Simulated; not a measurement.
# F started in the widest void in zincblende BP, 65 atoms, charge −1, part 2 of 2

PAW.

### Step 5. HSE06 on the same atoms

Contents of in.yaml:

```yaml
crystal:
  lattice:
    - [9.040378, 0.000000, 0.000000]
    - [0.000000, 9.040378, 0.000000]
    - [0.000000, 0.000000, 9.040378]
  atoms:
    - { symbol: B, position: [0.998914, 0.999576, 0.999809] }
    - { symbol: B, position: [0.000373, 0.001035, 0.499282] }
    - { symbol: B, position: [0.996789, 0.499692, 0.998031] }
    - { symbol: B, position: [0.999922, 0.501096, 0.500063] }
    - { symbol: B, position: [0.499030, 0.997451, 0.998032] }
    - { symbol: B, position: [0.500433, 0.000585, 0.500063] }
    - { symbol: B, position: [0.497161, 0.497823, 0.999356] }
    - { symbol: B, position: [0.504538, 0.505200, 0.510001] }
    - { symbol: B, position: [0.246927, 0.247589, 0.991762] }
    - { symbol: B, position: [0.252376, 0.253039, 0.496623] }
    - { symbol: B, position: [0.247653, 0.750636, 0.999125] }
    - { symbol: B, position: [0.245797, 0.760268, 0.503187] }
    - { symbol: B, position: [0.749973, 0.248316, 0.999125] }
    - { symbol: B, position: [0.759604, 0.246459, 0.503186] }
    - { symbol: B, position: [0.746668, 0.747330, 0.002537] }
    - { symbol: B, position: [0.749446, 0.750108, 0.501230] }
    - { symbol: B, position: [0.249364, 0.000810, 0.248839] }
    - { symbol: B, position: [0.250047, 0.001690, 0.748894] }
    - { symbol: B, position: [0.237464, 0.506598, 0.242698] }
    - { symbol: B, position: [0.249083, 0.501043, 0.749288] }
    - { symbol: B, position: [0.751045, 0.997859, 0.250335] }
    - { symbol: B, position: [0.749472, 0.998883, 0.750769] }
    - { symbol: B, position: [0.749926, 0.496909, 0.252645] }
    - { symbol: B, position: [0.750582, 0.499612, 0.751248] }
    - { symbol: B, position: [0.000147, 0.250026, 0.248839] }
    - { symbol: B, position: [0.001028, 0.250709, 0.748894] }
    - { symbol: B, position: [0.997198, 0.751707, 0.250335] }
    - { symbol: B, position: [0.998220, 0.750135, 0.750769] }
    - { symbol: B, position: [0.505937, 0.238128, 0.242699] }
    - { symbol: B, position: [0.500381, 0.249745, 0.749288] }
    - { symbol: B, position: [0.496246, 0.750587, 0.252646] }
    - { symbol: B, position: [0.498950, 0.751244, 0.751248] }
    - { symbol: P, position: [0.125203, 0.125865, 0.122967] }
    - { symbol: P, position: [0.127039, 0.127701, 0.622780] }
    - { symbol: P, position: [0.117178, 0.628640, 0.121575] }
    - { symbol: P, position: [0.124584, 0.627822, 0.625191] }
    - { symbol: P, position: [0.627979, 0.117840, 0.121576] }
    - { symbol: P, position: [0.627160, 0.125247, 0.625191] }
    - { symbol: P, position: [0.621068, 0.621731, 0.129102] }
    - { symbol: P, position: [0.627168, 0.627830, 0.630739] }
    - { symbol: P, position: [0.368779, 0.369440, 0.115126] }
    - { symbol: P, position: [0.376888, 0.377550, 0.626179] }
    - { symbol: P, position: [0.373987, 0.874784, 0.124899] }
    - { symbol: P, position: [0.375073, 0.878197, 0.626523] }
    - { symbol: P, position: [0.874122, 0.374649, 0.124898] }
    - { symbol: P, position: [0.877534, 0.375735, 0.626522] }
    - { symbol: P, position: [0.873743, 0.874405, 0.125547] }
    - { symbol: P, position: [0.875312, 0.875974, 0.624863] }
    - { symbol: P, position: [0.377733, 0.124363, 0.372477] }
    - { symbol: P, position: [0.375328, 0.124304, 0.873160] }
    - { symbol: P, position: [0.366561, 0.637505, 0.382376] }
    - { symbol: P, position: [0.374049, 0.625596, 0.875544] }
    - { symbol: P, position: [0.877588, 0.123818, 0.374365] }
    - { symbol: P, position: [0.875947, 0.125497, 0.874024] }
    - { symbol: P, position: [0.874069, 0.625323, 0.375704] }
    - { symbol: P, position: [0.873055, 0.624763, 0.875926] }
    - { symbol: P, position: [0.123699, 0.378395, 0.372477] }
    - { symbol: P, position: [0.123643, 0.375991, 0.873160] }
    - { symbol: P, position: [0.123156, 0.878250, 0.374365] }
    - { symbol: P, position: [0.124834, 0.876609, 0.874024] }
    - { symbol: P, position: [0.636842, 0.367224, 0.382374] }
    - { symbol: P, position: [0.624934, 0.374711, 0.875544] }
    - { symbol: P, position: [0.624660, 0.874731, 0.375704] }
    - { symbol: P, position: [0.624101, 0.873717, 0.875926] }
    - { symbol: F, position: [0.427106, 0.427775, 0.325396] }
  symmetry: { detect: false }
kpoints:
  mp_grid: { grid: [1, 1, 1], shift: [0.25, 0.25, 0.25] }
hamiltonian:
  xc: hse06
total_charge: -1
scf:
  occupations: { method: fermi_dirac, width: 0.01 }
output:
  forces: true
  eigenvalues: true
  populations: true
  charged_corrections: { epsilon: 11 }
  eigenstates: { kpoints: [[0.25, 0.25, 0.25]], e_range: [-6.0, 6.0], localisation: true }
```

Launch:

```
> dft run in.yaml --threads 8 --pin off --max-ram 118750MiB --runs-dir r --events-out ev --progress --plain --backend cuda --devices 0, --max-vram 170GiB
```

The log of this run was not kept. Its report gave:

```
                   item             value
            plane waves             14411
               k points                 1
                  bands               197
              electrons               264
         SCF iterations                17
   outer exchange loops                 2
       free energy (eV)       -30011.8175
E at zero smearing (eV)       -30011.8175
      Fermi energy (eV)            10.277
   largest force (eV/Å)  0.165 on atom 51
     monopole term (eV)             0.205
```

Wall time 8.9 s (1 × NVIDIA GB200 with 8 threads of Arm Neoverse-V2, shared host); peak host memory 2.7 GiB.

Top filled level 9.035 eV, lowest empty level 11.518 eV: 2.48 eV apart at the single k point (¼, ¼, ¼). This point lies off Γ, so the spacing can exceed the gap by much.

Frontier states and how far they spread:

```
level (eV)  spin  filling  atoms sharing it  main element  its share  largest atom
     -0.48  both     2.00              44.0             B       0.49             –
     -0.32  both     2.00              31.9             B       0.46             –
      0.00  both     2.00              25.6             B       0.45    F65 (0.12)
      2.48  both     0.00              61.7             P       0.53             –
      2.54  both     0.00              62.5             P       0.53             –
      2.60  both     0.00              60.9             P       0.53             –
      3.06  both     0.00              64.2             P       0.52             –
      3.06  both     0.00              62.9             P       0.53             –
```

### Step 6. Summary of results

The summary covers parts 1 to 2.

| level | time | top filled to lowest empty (eV) |
| --- | --- | --- |
| PBEsol, relaxation | 2.6 s (GPU) | 1.90 |
| HSE06 | 8.3 s (GPU) | 2.86 |
| HSE06, at the band's top | 8.9 s (GPU) | 2.48 |

```
                   quantity                             value
                 relaxation  4 recorded steps, 1.26 eV gained
              largest shift                      0.09 Å (B10)
barrier forwards, backwards                     0.57, 1.19 eV
                       jump                       F by 1.97 Å
            band iterations                                 6
    top less start by HSE06                           0.66 eV
```

**Reading.** The relaxation lowers the energy by 1.26 eV; the largest shift is 0.09 Å (B10). Part of this undoes the random shake of the start. The PBEsol barrier is 0.57 eV forwards and 1.19 eV back, about 22 times kT at 300 K, without charge corrections. The cell's size and k points aren't converged for it. The program's check left the order of the top open. On the same two geometries HSE06 gives 0.66 eV. At the same k points, PBEsol gives a spacing 0.96 eV smaller than the 2.86 eV of HSE06. In a defect cell this spacing can involve defect levels, so it need not be the gap.
